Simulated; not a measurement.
# MoS2: the cost of one run

Computed with an electronic-structure code (DFT PBE+D3(BJ), scalar-relativistic, plane waves, PAW, unless a step's input says otherwise).

3 further runs of the same task are left out: 3 set aside as unsound or not needed.

### Step 1. Starting point

It takes space group P-3m1 (No. 164, trigonal). The conventional cell has a = 3.135 Å, b = 3.135 Å, c = 23.938 Å, α = 90.00°, β = 90.00°, γ = 120.00°. Mo (site symmetry 3m) is surrounded by 6 S at 2.42 Å. S (site symmetry 3m) is surrounded by 3 Mo at 2.42 Å.

Structure file:

```cif
data_structure
_symmetry_space_group_name_H-M 'P-3m1'
_symmetry_Int_Tables_number 164
_cell_length_a 3.1348
_cell_length_b 3.1348
_cell_length_c 23.9379
_cell_angle_alpha 90.000
_cell_angle_beta 90.000
_cell_angle_gamma 120.000
_cell_volume 203.72
loop_
_atom_site_label
_atom_site_type_symbol
_atom_site_symmetry_multiplicity
_atom_site_Wyckoff_symbol
_atom_site_fract_x
_atom_site_fract_y
_atom_site_fract_z
_atom_site_occupancy
Mo1 Mo 2 d 0.66667 0.33333 0.86404 1
S1 S 2 c 0.00000 0.00000 0.93128 1
S2 S 2 d 0.33333 0.66667 0.79681 1
```

This is the geometry at the first point of the grid.

### Step 4. Setting up the map

Atoms count from 1 in the order of the input.

The upper layer of a bilayer is slid over the lower one; relaxed at each slide: nothing; the origin of the map has S6 above S2; the distance between the facing planes is held at 3.29 Å.

First coordinate, slide of the upper layer along the first cell vector, from S6 above S2: 6 values from 0.000 to 0.833, periodic. Second coordinate, slide of the upper layer along the second cell vector, from S6 above S2: 6 values from 0.000 to 0.833, periodic.

Nothing else is relaxed. Points are written as (first, second).

The two vectors of the plane (Å): (3.135, 0.000, 0.000); (-1.567, 2.715, 0.000).

(The set-up runs are not shown.)

### Step 5. The run at (0/6, 0/6) of the map's two axes

Input file input.yaml:

```yaml
crystal:
  lattice:
    - [3.1348192647, 0.0, 0.0]
    - [-1.5674096324, 2.7148331195, 0.0]
    - [0.0, 0.0, 23.9379458673]
  atoms:
    - { symbol: Mo, position: [0.0, 0.0, 0.2552218349] }
    - { symbol: S, position: [0.3333333333, 0.6666666667, 0.3224576151] }
    - { symbol: S, position: [0.6666666667, 0.3333333333, 0.1879860546] }
    - { symbol: Mo, position: [-0.3333333333, 0.3333333333, 0.5271320885] }
    - { symbol: S, position: [0.0, 1.0, 0.5943678687] }
    - { symbol: S, position: [0.3333333333, 0.6666666667, 0.4598963083] }
basis:
  ecutwfc: 420
kpoints:
  mp_grid: { grid: [12, 12, 1] }
hamiltonian:
  xc: pbe
  pseudopotentials: { kind: paw, paw: { folder: soft_1 } }
  dispersion: d3bj
scf:
  occupations: { method: gaussian, width: 0.1 }
output:
  forces: true
  eigenvalues: true
efield:
  axis: 3
  dipole_correction: true
  ramp_width: 0.04
```

Command:

```bash
$ dft run input.yaml --threads 1 --pin off --max-ram 3072MiB --backend cpu --events-out ev --progress --plain --runs-dir out
```

**Question.** How long does this run take on 1 thread of Arm Neoverse V1, shared host, and how much memory does it need?

About 12 s, with a peak of 0.4 GiB.
